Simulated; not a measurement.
# CH₉NSn (built from SMILES C.[NH2][SnH3]): a barrier at many levels of theory

How high is the barrier of this step (Sn1–C7 formed, N2–H6 formed, Sn1–N2 broken, H6–C7 broken), and how far do cheaper methods land from CCSD(T)?

Program: an electronic-structure code, Gaussian basis. Level of theory: single points in def2-TZVPP on PBE0-D4/def2-TZVP structures. These are calculated values, not measurements.

Levels: SPW92, PBE-D4, BLYP-D4, r2SCAN-D4, B97M-V, PBE0-D4, B3LYP-D4, r2SCAN0-D4, BHLYP-D4, CAM-B3LYP-D4, wB97X-V, wB97M-V, B2PLYP, PBE-QIDH, RPA on PBE, Hartree-Fock, MP2, CCSD, CCSD(T). The reference is CCSD(T) at the basis limit, from triple and quadruple zeta. Zero-point energies come from PBE0-D4 vibrations.

Cores are frozen in the correlated methods. Filled d shells of the heavier atoms are correlated. Core potentials replace the inner electrons past krypton, and spin-orbit coupling is left out. B3LYP uses VWN-RPA correlation. B2PLYP carries no dispersion term here.

80 further runs of the same task are left out: 80 set aside as unsound or not needed.

## (1) Start, saddle and end, as given

Charge 0, multiplicity 1. The folders r, ts and p hold the start, the saddle and the end; their coordinates stand in the first inputs.

```csv
pair,r (Å),ts (Å),p (Å)
Sn1–C7,3.961,2.656,2.136
N2–H6,2.727,1.196,1.013
Sn1–N2,2.035,2.187,3.270
H6–C7,1.091,1.546,3.822
```

## (2) SPW92/def2-TZVPP

r/in.yaml reads:

```yaml
crystal:
  periodic: [false, false, false]
  atoms:
    - {symbol: Sn, position_ang: [-1.726170, -0.363792, 0.360268]}
    - {symbol: N, position_ang: [-0.128368, -1.033697, 1.428011]}
    - {symbol: H, position_ang: [-1.489636, -0.917530, -1.233342]}
    - {symbol: H, position_ang: [-1.681455, 1.335962, 0.466992]}
    - {symbol: H, position_ang: [-3.224188, -0.945179, 0.963971]}
    - {symbol: H, position_ang: [1.508838, 0.318477, -0.282592]}
    - {symbol: C, position_ang: [1.691141, 0.941129, -1.159441]}
    - {symbol: H, position_ang: [-0.048912, -2.043145, 1.421527]}
    - {symbol: H, position_ang: [-0.157391, -0.744670, 2.398034]}
    - {symbol: H, position_ang: [1.116076, 1.864361, -1.079564]}
    - {symbol: H, position_ang: [2.751901, 1.183532, -1.224898]}
    - {symbol: H, position_ang: [1.388262, 0.404452, -2.058965]}
basis:
  gaussian: {orbitals: def2-TZVPP}
hamiltonian: {xc: lda}
```

ts/in.yaml reads:

```yaml
crystal:
  periodic: [false, false, false]
  atoms:
    - {symbol: Sn, position_ang: [-1.329651, 0.019767, -0.008496]}
    - {symbol: N, position_ang: [0.276836, -0.881032, 1.170745]}
    - {symbol: H, position_ang: [-1.494715, -0.481825, -1.628117]}
    - {symbol: H, position_ang: [-1.535483, 1.664810, 0.375438]}
    - {symbol: H, position_ang: [-2.582288, -0.825485, 0.852025]}
    - {symbol: H, position_ang: [0.861934, -0.229843, 0.356563]}
    - {symbol: C, position_ang: [1.094461, 0.660856, -0.885658]}
    - {symbol: H, position_ang: [0.378997, -1.889237, 1.108807]}
    - {symbol: H, position_ang: [0.347859, -0.602845, 2.144680]}
    - {symbol: H, position_ang: [0.581479, 1.507963, -1.352825]}
    - {symbol: H, position_ang: [2.009058, 1.077619, -0.443319]}
    - {symbol: H, position_ang: [1.391613, -0.020848, -1.689842]}
basis:
  gaussian: {orbitals: def2-TZVPP}
hamiltonian: {xc: lda}
```

p/in.yaml reads:

```yaml
crystal:
  periodic: [false, false, false]
  atoms:
    - {symbol: Sn, position_ang: [-1.237570, 0.240578, -0.667133]}
    - {symbol: N, position_ang: [0.640639, -0.830814, 1.786242]}
    - {symbol: H, position_ang: [-2.383735, 0.766235, -1.841501]}
    - {symbol: H, position_ang: [-1.611775, 1.063398, 0.783501]}
    - {symbol: H, position_ang: [-1.471216, -1.441121, -0.473712]}
    - {symbol: H, position_ang: [1.558279, -1.259202, 1.766079]}
    - {symbol: C, position_ang: [0.713541, 0.716772, -1.394952]}
    - {symbol: H, position_ang: [-0.011357, -1.539519, 2.100337]}
    - {symbol: H, position_ang: [0.661215, -0.109224, 2.496726]}
    - {symbol: H, position_ang: [0.798071, 1.791280, -1.559235]}
    - {symbol: H, position_ang: [1.448968, 0.400001, -0.657855]}
    - {symbol: H, position_ang: [0.895039, 0.201516, -2.338497]}
basis:
  gaussian: {orbitals: def2-TZVPP}
hamiltonian: {xc: lda}
```

One command serves all of them, each in its own folder.

The run is started by

```console
$ dft run in.yaml --threads 4 --pin off --events-out ev --progress --plain --max-ram 9574MiB
```

After this run come: PBE-D4/def2-TZVPP; BLYP-D4/def2-TZVPP; r2SCAN-D4/def2-TZVPP; B97M-V/def2-TZVPP; PBE0-D4/def2-TZVPP; B3LYP-D4/def2-TZVPP; r2SCAN0-D4/def2-TZVPP; BHLYP-D4/def2-TZVPP; CAM-B3LYP-D4/def2-TZVPP; wB97X-V/def2-TZVPP; wB97M-V/def2-TZVPP; B2PLYP/def2-TZVPP; PBE-QIDH/def2-TZVPP; RPA on PBE/def2-TZVPP; CCSD(T)/def2-TZVPP; MP2/def2-QZVPP; SPW92/def2-SVP; PBE-D4/def2-SVP; PBE0-D4/def2-SVP; wB97M-V/def2-SVP; CCSD(T)/def2-SVP; Vibrations of the start structure; Vibrations of the end structure.

**Question.** What will these runs give? Wanted: barrier, CCSD(T)/CBS; reverse barrier, CCSD(T)/CBS; step energy, CCSD(T)/CBS; barrier with zero-point energy; step energy with zero-point energy; imaginary mode at the saddle; largest T1 diagnostic.

**Answer**, as computed:

```
                          quantity         value
              barrier, CCSD(T)/CBS  212.2 kJ/mol
      reverse barrier, CCSD(T)/CBS  208.8 kJ/mol
          step energy, CCSD(T)/CBS   +3.4 kJ/mol
    barrier with zero-point energy  203.5 kJ/mol
step energy with zero-point energy   +6.1 kJ/mol
      imaginary mode at the saddle    1276i cm⁻¹
             largest T1 diagnostic         0.013
```

Among the functionals PBE-QIDH lands nearest to CCSD(T)/CBS (-1.0 kJ/mol) and SPW92 farthest (-61.2 kJ/mol). By rung, the mean size of the error is: LDA 61.2, GGA 23.5, meta-GGA 10.5, hybrid 10.1, range-separated hybrid 3.9, double hybrid 3.4 kJ/mol. PBE-D4 gives a barrier 31.5 kJ/mol too low, outside chemical accuracy (1 kcal/mol, 4.2 kJ/mol). Every functional without exact exchange puts the barrier too low, the usual mark of self-interaction error, which favours the spread-out density of a saddle. The barrier rises with the share of exact exchange, from BLYP-D4 through B3LYP-D4 to BHLYP-D4 (-15.4, -2.8, +16.3 kJ/mol). Hartree-Fock, with no correlation, is off by +65.9 kJ/mol. Zero-point motion lowers the barrier by 8.7 kJ/mol.

Cost: 151 of the runs behind this (inputs of 4 to 12 atoms) took 0.15 s to 2.4 min of wall time each (median 1.9 s), on 4 threads of Arm Neoverse V2. For example: PBE-D4/def2-SVP (3 runs, 12 atoms), 0.6 to 0.7 s each; BHLYP-D4/def2-TZVPP (7 runs, 4 to 12 atoms), 0.2 to 2 s each; r2SCAN-D4/def2-TZVPP (7 runs, 4 to 12 atoms), 0.5 to 3.5 s each; wB97M-V/def2-SVP (3 runs, 12 atoms), 3.1 to 3.6 s each; CCSD(T)/def2-SVP (3 runs, 12 atoms), 4.5 to 4.7 s each; PBE0-D4/def2-TZVP (2 runs, 12 atoms), 82 s to 2 min each. The times give a sense of scale, and aren't a controlled comparison. The hosts were shared, and the program was a development build.
